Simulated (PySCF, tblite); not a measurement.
**C6H10GeS2: geometry, infrared bands and NMR shifts**

What infrared bands and NMR shifts should C6H10GeS2 (`[GeH3][CH2]SCc1cccs1`) show?

Programs: tblite 0.8.0 and PySCF 2.14.0, with density-fitted response routines of our own. Each step states its level of theory. These are calculated values for one molecule in the gas phase, unless marked as measured. Atoms count from 0, in the outputs and in this text.

## Step 1: The molecule as given

19 atoms, charge 0, multiplicity 1; geometry from: force field or distance geometry start.

Bonds of the start (Å): Ge0–C1 1.95, C1–S2 1.80, S2–C3 1.82, C3–C4 1.50, C4–C5 1.35, C5–C6 1.34, C6–C7 1.36, C7–S8 1.86, S8–C4 1.87, Ge0–H9 1.56, Ge0–H10 1.56, Ge0–H11 1.56, C1–H12 1.11, C1–H13 1.13, C3–H14 1.08, C3–H15 1.14, C5–H16 1.13, C6–H17 1.13, C7–H18 1.09.

## Step 2: Optimising the geometry with GFN2-xTB

The job: settings as JSON, then the geometry in Å.

```
{"job": {"kind": "relax", "xc": "GFN2-xTB", "basis": "xTB"}, "charge": 0, "multiplicity": 1}
Ge     2.978400     0.740700    -1.156500
C      1.814600    -0.815700    -0.969900
S      1.425300    -1.085500     0.767300
C      0.371400     0.296500     1.320500
C     -0.942500     0.177300     0.611500
C     -2.034900    -0.490500     1.029300
C     -3.137800    -0.506000     0.274100
C     -3.137200     0.156100    -0.908300
S     -1.434500     0.898700    -1.047500
H      4.388800     0.190200    -1.522800
H      2.445300     1.674600    -2.284700
H      3.126400     1.513300     0.184900
H      0.870600    -0.561100    -1.496600
H      2.326800    -1.711500    -1.436500
H      0.823600     1.272200     1.185700
H      0.145300     0.134300     2.427400
H     -2.001900    -1.026300     2.024900
H     -4.063600    -1.061600     0.605900
H     -3.973700     0.213400    -1.601000
```

Run with:

```bash
> OMP_NUM_THREADS=1 python probes_run.py task.json out
```

This one command runs all jobs of the session in turn.

Output:

```text
step      E/eV     max force
  0    -715.13556    4.763
  1    -715.62202    1.979
  2    -715.81609    1.230
  3    -716.01000    0.980
  4    -716.06923    0.730
  5    -716.15518    0.474
  6    -716.18144    0.447
  7    -716.21178    0.363
  8    -716.22495    0.321
  9    -716.24145    0.306
 10    -716.25050    0.276
 11    -716.25760    0.286
 12    -716.26402    0.265
 13    -716.27284    0.257
 14    -716.28186    0.268
 15    -716.28764    0.168
 16    -716.29046    0.151
 17    -716.29291    0.155
 18    -716.29602    0.161
 19    -716.29875    0.137
 20    -716.30030    0.087
 21    -716.30100    0.063
 22    -716.30146    0.047
 23    -716.30188    0.043
 24    -716.30215    0.041
 25    -716.30233    0.038
 26    -716.30250    0.038
 27    -716.30271    0.040
 28    -716.30290    0.030
 29    -716.30303    0.021
 30    -716.30311    0.020
 31    -716.30317    0.019
 32    -716.30324    0.019
 33    -716.30332    0.027
 34    -716.30340    0.027
 35    -716.30348    0.022
 36    -716.30357    0.021
 37    -716.30366    0.022
 38    -716.30374    0.021
 39    -716.30380    0.017
 40    -716.30386    0.014
 41    -716.30391    0.014
 42    -716.30395    0.020
 43    -716.30399    0.019
 44    -716.30403    0.013
 45    -716.30406    0.013
 46    -716.30409    0.017
 47    -716.30413    0.025
 48    -716.30421    0.031
 49    -716.30430    0.028
 50    -716.30440    0.020
 51    -716.30448    0.024
 52    -716.30455    0.024
 53    -716.30465    0.022
 54    -716.30477    0.023
 55    -716.30487    0.026
 56    -716.30495    0.021
 57    -716.30502    0.022
 58    -716.30509    0.022
 59    -716.30516    0.019
 60    -716.30522    0.021
 61    -716.30527    0.018
 62    -716.30533    0.022
 63    -716.30540    0.021
 64    -716.30546    0.018
 65    -716.30550    0.018
 66    -716.30556    0.021
 67    -716.30565    0.033
 68    -716.30578    0.038
 69    -716.30591    0.033
 70    -716.30603    0.032
 71    -716.30614    0.029
 72    -716.30630    0.041
 73    -716.30650    0.042
 74    -716.30671    0.034
 75    -716.30688    0.038
 76    -716.30704    0.035
 77    -716.30722    0.036
 78    -716.30740    0.042
 79    -716.30755    0.035
 80    -716.30763    0.060
 81    -716.30782    0.037
 82    -716.30803    0.040
 83    -716.30856    0.033
 84    -716.30877    0.035
 85    -716.30901    0.042
 86    -716.30937    0.047
 87    -716.30977    0.054
 88    -716.31001    0.038
 89    -716.31022    0.029
 90    -716.31037    0.025
 91    -716.31055    0.029
 92    -716.31075    0.030
 93    -716.31094    0.030
 94    -716.31111    0.029
 95    -716.31129    0.031
 96    -716.31147    0.035
 97    -716.31164    0.029
 98    -716.31180    0.025
 99    -716.31196    0.026
100    -716.31216    0.043
101    -716.31244    0.047
102    -716.31295    0.060
103    -716.31341    0.060
104    -716.31391    0.045
105    -716.31434    0.048
106    -716.31474    0.050
107    -716.31508    0.050
108    -716.31557    0.059
109    -716.31613    0.056
110    -716.31684    0.037
111    -716.31718    0.042
112    -716.31778    0.047
113    -716.31828    0.051
114    -716.31886    0.069
115    -716.31933    0.084
116    -716.32000    0.070
117    -716.32071    0.052
118    -716.32149    0.052
119    -716.32181    0.047
120    -716.32213    0.032
121    -716.32231    0.032
122    -716.32248    0.036
123    -716.32264    0.025
124    -716.32278    0.021
125    -716.32291    0.027
126    -716.32306    0.037
127    -716.32326    0.027
128    -716.32352    0.038
129    -716.32378    0.039
130    -716.32401    0.038
131    -716.32426    0.043
132    -716.32458    0.051
133    -716.32496    0.051
134    -716.32534    0.055
135    -716.32573    0.052
136    -716.32618    0.052
137    -716.32678    0.071
138    -716.32748    0.074
139    -716.32813    0.054
140    -716.32868    0.045
141    -716.32918    0.046
142    -716.32967    0.077
143    -716.33004    0.058
144    -716.33039    0.041
145    -716.33061    0.045
146    -716.33072    0.043
147    -716.33088    0.025
148    -716.33109    0.024
149    -716.33120    0.028
150    -716.33143    0.035
151    -716.33167    0.037
152    -716.33200    0.043
153    -716.33234    0.042
154    -716.33268    0.032
155    -716.33299    0.034
156    -716.33331    0.033
157    -716.33367    0.038
158    -716.33401    0.030
159    -716.33426    0.032
160    -716.33442    0.026
161    -716.33453    0.025
162    -716.33464    0.021
163    -716.33474    0.017
164    -716.33482    0.017
165    -716.33489    0.019
166    -716.33496    0.023
167    -716.33505    0.023
168    -716.33519    0.026
169    -716.33539    0.037
170    -716.33567    0.053
171    -716.33614    0.056
172    -716.33595    0.150
173    -716.33720    0.047
174    -716.33782    0.046
175    -716.33786    0.177
176    -716.33927    0.056
177    -716.33991    0.050
178    -716.33610    0.306
179    -716.34146    0.059
180    -716.34210    0.047
181    -716.34237    0.107
182    -716.34325    0.039
183    -716.34357    0.044
184    -716.34451    0.070
185    -716.34503    0.068
186    -716.34544    0.058
187    -716.34564    0.047
188    -716.34597    0.039
189    -716.34619    0.030
190    -716.34637    0.033
191    -716.34658    0.039
192    -716.34682    0.055
193    -716.34708    0.055
194    -716.34743    0.054
195    -716.34788    0.054
196    -716.34830    0.056
197    -716.34856    0.074
198    -716.34891    0.042
199    -716.34922    0.045
200    -716.34949    0.043
201    -716.34983    0.051
202    -716.35030    0.056
203    -716.35049    0.055
204    -716.35078    0.047
205    -716.35103    0.037
206    -716.35125    0.029
207    -716.35151    0.040
208    -716.35192    0.056
209    -716.35241    0.054
210    -716.35268    0.054
211    -716.35303    0.062
212    -716.35327    0.030
213    -716.35355    0.032
214    -716.35390    0.037
215    -716.35415    0.026
216    -716.35437    0.023
217    -716.35448    0.020
218    -716.35458    0.018
219    -716.35465    0.020
220    -716.35471    0.035
221    -716.35476    0.022
222    -716.35482    0.010
```

Along the way: (not every step is listed)

| step | energy from step 0 (eV) | largest force (eV/Å) |
| --- | --- | --- |
| 0 | 0.0000 | 4.7628 |
| 1 | -0.4865 | 1.9790 |
| 2 | -0.6805 | 1.2302 |
| 3 | -0.8744 | 0.9797 |
| 4 | -0.9337 | 0.7296 |
| 5 | -1.0196 | 0.4737 |
| 6 | -1.0459 | 0.4473 |
| 7 | -1.0762 | 0.3629 |
| 8 | -1.0894 | 0.3205 |
| 28 | -1.1673 | 0.0302 |
| 48 | -1.1686 | 0.0306 |
| 68 | -1.1702 | 0.0377 |
| 88 | -1.1744 | 0.0381 |
| 108 | -1.1800 | 0.0588 |
| 128 | -1.1880 | 0.0377 |
| 148 | -1.1955 | 0.0238 |
| 168 | -1.1996 | 0.0261 |
| 188 | -1.2104 | 0.0391 |
| 208 | -1.2164 | 0.0556 |
| 217 | -1.2189 | 0.0198 |
| 218 | -1.2190 | 0.0184 |
| 219 | -1.2191 | 0.0198 |
| 220 | -1.2191 | 0.0347 |
| 221 | -1.2192 | 0.0216 |
| 222 | -1.2193 | 0.0097 |

Close pairs (by a distance rule), those that changed most:

| bond | before (Å) | after (Å) | change (Å) |
| --- | --- | --- | --- |
| C7–S8 | 1.863 | 1.719 | -0.144 |
| C4–S8 | 1.875 | 1.736 | -0.139 |
| C5–C6 | 1.337 | 1.412 | +0.075 |
| Ge0–H10 | 1.559 | 1.493 | -0.066 |
| Ge0–H9 | 1.558 | 1.493 | -0.065 |
| Ge0–H11 | 1.555 | 1.492 | -0.063 |
| C5–H16 | 1.131 | 1.075 | -0.056 |
| C6–H17 | 1.130 | 1.075 | -0.054 |

The final coordinates are the input of the step that follows.

## Step 3: Harmonic vibrations with GFN2-xTB

The job: settings as JSON, then the geometry in Å.

```
{"job": {"kind": "ir", "xc": "GFN2-xTB", "basis": "xTB"}, "charge": 0, "multiplicity": 1}
Ge     2.612409     0.709958    -1.228937
C      1.736605    -0.935525    -0.571053
S      1.479929    -0.970662     1.227808
C      0.323363     0.443797     1.424006
C     -0.924562     0.238638     0.660125
C     -1.934362    -0.636559     0.924401
C     -2.963620    -0.602136    -0.041648
C     -2.722233     0.294200    -1.030537
S     -1.229460     1.116789    -0.806041
H      3.109895     0.482282    -2.618171
H      1.696398     1.887908    -1.272129
H      3.768340     1.042004    -0.346559
H      0.779915    -1.127067    -1.057310
H      2.386447    -1.788487    -0.766149
H      0.847333     1.349022     1.112288
H      0.130620     0.478467     2.496656
H     -1.936154    -1.286084     1.781551
H     -3.843734    -1.218468     0.002369
H     -3.326934     0.531174    -1.882968
```

Output:

```text
mode    cm-1     km/mol
  1      17.7      0.48
  2      39.8      0.57
  3      59.4      0.04
  4     102.2      0.23
  5     122.8      0.39
  6     149.2      7.57
  7     216.2      2.12
  8     283.8      1.66
  9     308.5      0.08
 10     452.9      3.17
 11     463.6     18.73
 12     472.4     32.60
 13     525.0      0.25
 14     561.3      1.10
 15     595.5     52.19
 16     686.8      0.25
 17     706.3     27.24
 18     723.5    100.88
 19     733.9      7.97
 20     740.2     17.80
 21     744.7     50.62
 22     768.6    332.63
 23     819.4      6.37
 24     846.7     57.87
 25     849.7     39.83
 26     851.7      0.06
 27     868.4     32.93
 28     874.0     87.25
 29    1047.0      6.36
 30    1063.3     10.61
 31    1076.0      1.34
 32    1098.8      6.01
 33    1152.9      5.19
 34    1176.4      9.66
 35    1197.9      6.05
 36    1213.6      3.36
 37    1346.9      3.22
 38    1410.9      2.27
 39    1417.3      3.87
 40    1466.3     16.37
 41    1564.5      0.45
 42    2008.6    100.18
 43    2089.9    461.64
 44    2100.8    379.06
 45    2953.3     17.41
 46    2956.9     12.49
 47    2978.6     10.23
 48    2988.6      5.22
 49    3126.1     14.88
 50    3135.7     18.55
 51    3165.8      7.48
```

The strongest bands and the atoms that carry them (share of the mass-weighted mode):

| cm⁻¹ | km/mol | atoms |
| --- | --- | --- |
| 596 | 52.2 | C1 55 %, H9 12 %, Ge0 11 % |
| 724 | 100.9 | C1 23 %, H13 11 %, H12 10 % |
| 769 | 332.6 | H11 37 %, H9 27 %, H10 26 % |
| 847 | 57.9 | H11 28 %, C7 22 %, H9 18 %, H10 11 % |
| 874 | 87.2 | H10 24 %, H9 15 %, C3 15 %, H14 15 % |
| 2009 | 100.2 | H9 38 %, H10 34 %, H11 27 % |
| 2090 | 461.6 | H10 54 %, H9 44 % |
| 2101 | 379.1 | H11 71 %, H9 17 %, H10 10 % |

## Step 4: Nuclear shieldings: PBE0/pcSseg-1

The job, as its differences from that of step 3:

```diff
@@ -1,2 +1,2 @@
-{"job": {"kind": "ir", "xc": "GFN2-xTB", "basis": "xTB"}, "charge": 0, "multiplicity": 1}
+{"job": {"kind": "nmr", "xc": "PBE0", "basis": "pcSseg-1"}, "charge": 0, "multiplicity": 1}
 Ge     2.612409     0.709958    -1.228937
```

Method: GIAO PBE0/pcSseg-1 NMR shielding, non-relativistic, gas phase.

Output:

```text
coarse grid: 75848 points
cycle   1  E = -3106.8377941919  dE =  6.665e-01  |g| = 8.934e-01  |ddm| = 4.395e+00
cycle   2  E = -3106.7999883938  dE =  3.781e-02  |g| = 9.264e-01  |ddm| = 1.147e+00
cycle   3  E = -3106.8999605189  dE = -9.997e-02  |g| = 1.691e-01  |ddm| = 8.453e-01
cycle   4  E = -3106.9065754407  dE = -6.615e-03  |g| = 7.832e-02  |ddm| = 2.894e-01
cycle   5  E = -3106.9079995940  dE = -1.424e-03  |g| = 1.105e-02  |ddm| = 8.391e-02
cycle   6  E = -3106.9080230069  dE = -2.341e-05  |g| = 5.547e-03  |ddm| = 1.803e-02
cycle   7  E = -3106.9080300423  dE = -7.035e-06  |g| = 1.628e-03  |ddm| = 6.667e-03
final grid: 157504 points
cycle   8  E = -3106.9080458299  dE =  1.741e-06  |g| = 3.045e-03  |ddm| = 5.294e-03
cycle   9  E = -3106.9080380669  dE =  7.763e-06  |g| = 6.125e-03  |ddm| = 9.440e-03
cycle  10  E = -3106.9080483590  dE = -1.029e-05  |g| = 2.638e-04  |ddm| = 6.323e-03
cycle  11  E = -3106.9080483736  dE = -1.455e-08  |g| = 5.190e-05  |ddm| = 2.793e-04
cycle  12  E = -3106.9080483742  dE = -6.467e-10  |g| = 1.366e-05  |ddm| = 7.119e-05
converged SCF energy = -3106.9080483742

GIAO shielding tensors (ppm)
atom      isotropic    diamagn.    paramagn.     s11        s22        s33       span
  0 Ge    1569.716    2754.829   -1185.113   1437.460   1582.111   1689.578    252.117
  1 C      172.625     251.811     -79.186    159.180    169.932    188.764     29.585
  2 S      433.712    1056.070    -622.357    304.089    410.206    586.841    282.752
  3 C      152.360     246.351     -93.992    133.004    158.413    165.661     32.657
  4 C       35.422     263.764    -228.343    -46.136     25.669    126.733    172.869
  5 C       54.715     249.667    -194.952    -27.329     42.413    149.061    176.390
  6 C       54.065     254.616    -200.550    -27.870     39.816    150.250    178.121
  7 C       56.073     262.481    -206.408    -28.833     55.254    141.798    170.631
  8 S      256.785    1058.224    -801.440     91.093    296.494    382.767    291.674
  9 H       28.076      28.486      -0.410     21.219     22.201     40.807     19.588
 10 H       27.463      29.259      -1.797     19.549     25.553     37.286     17.737
 11 H       28.305      28.755      -0.450     21.452     23.336     40.126     18.674
 12 H       29.888      31.616      -1.728     25.071     29.616     34.977      9.906
 13 H       30.018      29.917       0.101     23.182     28.094     38.780     15.598
 14 H       27.908      30.625      -2.717     24.660     27.169     31.895      7.234
 15 H       27.778      29.974      -2.196     22.089     26.151     35.094     13.006
 16 H       24.411      32.000      -7.588     21.009     23.229     28.996      7.987
 17 H       24.451      29.633      -5.183     21.320     24.558     27.474      6.155
 18 H       24.750      31.056      -6.306     21.526     24.267     28.456      6.930
```

Run time: 2.1 min. Hardware: 1 thread of Intel Xeon at 2.70GHz, shared host; peak memory 1.1 GiB.

The references, computed at this level on geometries of the same kind, shield at (ppm): ¹H TMS 31.72, ¹³C TMS 186.9, ³³S CS2 504, ⁷³Ge GeMe4 1331. Their shielding less the atom's gives the shift. The references are single molecules in the gas phase. Atoms listed in one row are averaged.

| atoms | environment | σ (ppm) | δ (ppm) |
| --- | --- | --- | --- |
| C4 | substituted aromatic carbon next to the ring sulfur | 35.4 | 151.5 |
| C6 | aromatic CH | 54.1 | 132.9 |
| C5 | aromatic CH | 54.7 | 132.2 |
| C7 | aromatic CH next to the ring sulfur | 56.1 | 130.9 |
| C3 | sp3 CH2 bonded to S, on an aromatic ring | 152.4 | 34.6 |
| C1 | sp3 CH2 bonded to Ge and S | 172.6 | 14.3 |
| H16 | hydrogen on an aromatic CH | 24.41 | 7.31 |
| H17 | hydrogen on an aromatic CH | 24.45 | 7.27 |
| H18 | hydrogen on an aromatic CH next to the ring sulfur | 24.75 | 6.97 |
| H14, H15 | hydrogen on an sp3 CH2 bonded to S, on an aromatic ring | 27.84 | 3.87 |
| H9, H10, H11 | hydrogen on a germanium bonded to C | 27.95 | 3.77 |
| H12, H13 | hydrogen on an sp3 CH2 bonded to Ge and S | 29.95 | 1.76 |
| Ge0 | germanium bonded to C, 3 H | 1570 | -239 |
| S8 | aromatic ring sulfur | 257 | 247 |
| S2 | sulfide sulfur | 434 | 70 |

The run also stored atomic charges by several schemes (e):

| atoms | Mulliken | IAO | Hirshfeld | ESP fit |
| --- | --- | --- | --- | --- |
| Ge0 | 0.23 | 0.47 | 0.29 | 0.30 |
| C1 | -0.59 | -0.59 | -0.16 | -0.51 |
| S2 | 0.01 | 0.08 | -0.01 | -0.11 |
| C3 | -0.22 | -0.34 | -0.08 | -0.57 |
| C4 | -0.43 | -0.16 | -0.03 | 0.04 |
| C5 | 0.03 | -0.19 | -0.08 | -0.14 |
| C6 | -0.05 | -0.18 | -0.07 | -0.22 |
| C7 | -0.26 | -0.32 | -0.09 | -0.27 |
| S8 | 0.27 | 0.32 | 0.12 | 0.07 |

Mayer bond orders: Ge0–C1 0.89, C1–S2 0.98, S2–C3 1.02, C3–C4 1.02, C4–C5 1.54, C5–C6 1.28, C6–C7 1.58, C7–S8 1.16, S8–C4 1.16.

Ring of atoms C4, C5, C6, C7, S8: NICS(0) -12.3, NICS(1) -10.9, NICS(1)zz -26.1 ppm (means of both faces).

## Step 5: Outcome

| quantity | value |
| --- | --- |
| strongest single infrared mode (GFN2-xTB) | 2090 cm⁻¹, 462 km/mol |
| zero-point energy (GFN2-xTB) | 83.4 kcal/mol |
| ¹³C shifts against TMS (PBE0/pcSseg-1) | 151.5, 132.9, 132.2, 130.9, 34.6, 14.3 ppm |
| ¹H shifts against TMS (PBE0/pcSseg-1, means over atoms taken as alike) | 7.31, 7.27, 6.97, 3.87, 3.77, 1.76 ppm |
| ⁷³Ge shifts against GeMe4 (PBE0/pcSseg-1) | -239 ppm |
| ³³S shifts against CS2 (PBE0/pcSseg-1) | 247, 70 ppm |

What this shows: Over 222 steps the energy fell by 1.219 eV; of the close pairs, C7–S8 changed most, 1.863 to 1.719 Å. No mode is imaginary among the 51: a minimum at this level. The strongest single mode, at 2090 cm⁻¹, moves mainly H10 and H9. GFN2-xTB is a fitted tight-binding method: band positions and strengths are rough. Its intensities can rank the bands wrongly. NICS(1)zz of -26 ppm above the planar ring from C4 marks a diatropic (aromatic) ring current. Spin-orbit coupling is left out, which matters for shieldings and couplings at and beside the heavy atoms.
